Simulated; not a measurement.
# CoBiO3: the cost of one run

Program: an electronic-structure code. Level of theory: DFT PBE+U (U_eff = 3.3 eV on Co 3d), scalar-relativistic, plane waves, PAW. These are calculated values, not measurements.

These runs use a low cutoff (300 eV) and a coarse mesh on purpose, to show what cheap settings give: their numbers aren't properties of the material.

The runs add the D3(BJ) dispersion term to the functional named.

**1. The system as given**

It takes space group P4mm (No. 99, tetragonal). The conventional cell has a = 3.720 Å, b = 3.720 Å, c = 4.720 Å, α = 90.00°, β = 90.00°, γ = 90.00°. Co (site symmetry 4mm) is surrounded by 5 O at 1.79 to 1.98 Å. Bi (site symmetry 4mm) has 4 O at 2.29 Å as nearest neighbours. O (site symmetry 4mm) has 1 Co at 1.79 Å as nearest neighbours. Around O (site symmetry 2mm) lie 2 Co at 1.98 Å and 2 Bi at 2.29 Å.

As a file:

```cif
data_structure
_symmetry_space_group_name_H-M 'P 1'
_symmetry_Int_Tables_number 1
_cell_length_a 3.7199
_cell_length_b 3.7199
_cell_length_c 4.7196
_cell_angle_alpha 90.000
_cell_angle_beta 90.000
_cell_angle_gamma 90.000
_cell_volume 65.31
loop_
_atom_site_label
_atom_site_type_symbol
_atom_site_fract_x
_atom_site_fract_y
_atom_site_fract_z
_atom_site_occupancy
Co1 Co 0.00000 0.00000 0.47617 1
Bi1 Bi 0.50000 0.50000 0.04871 1
O1 O 0.00000 0.00000 0.85630 1
O2 O 0.50000 0.00000 0.33041 1
O3 O 0.00000 0.50000 0.33041 1
```

Starting moments: Co 4.00 μB.

**2. First run, at the start cell**

Contents of input.yaml:

```yaml
crystal:
  lattice:
    - [3.7199, 0.0, 0.0]
    - [0.0, 3.7199, 0.0]
    - [0.0, 0.0, 4.71965]
  atoms:
    - { symbol: Co, position: [0.0, 0.0, 0.476165], spin: 4.0 }
    - { symbol: Bi, position: [0.5, 0.5, 0.048707] }
    - { symbol: O, position: [0.0, 0.0, 0.8563045] }
    - { symbol: O, position: [0.5, 0.0, 0.330413] }
    - { symbol: O, position: [0.0, 0.5, 0.330413] }
basis:
  ecutwfc: 300
  ecutrho_ratio: 4
kpoints:
  mp_grid: { grid: [4, 4, 3] }
hamiltonian:
  xc: pbe
  hubbard: { sites: [{ species: Co, l: d, u_eff: 3.3 }] }
  dispersion: d3bj
scf:
  occupations: { method: gaussian, width: 0.05 }
output:
  forces: true
  stress: true
  eigenvalues: true
  populations: true
  hubbard: { sites: [{ species: Co, l: d }] }
magnetization:
  spin_polarized: true
```

Command:

```bash
$ dft run input.yaml --threads 2 --pin off --max-ram 5120MiB --backend cpu --events-out ev --progress --plain --runs-dir out
```

Q: Estimate wall time and peak memory on 2 threads of Intel Xeon Platinum 8259CL at 2.50GHz (Skylake/Cascade Lake), shared host.

About 4.6 s, with a peak of 0.43 GiB.
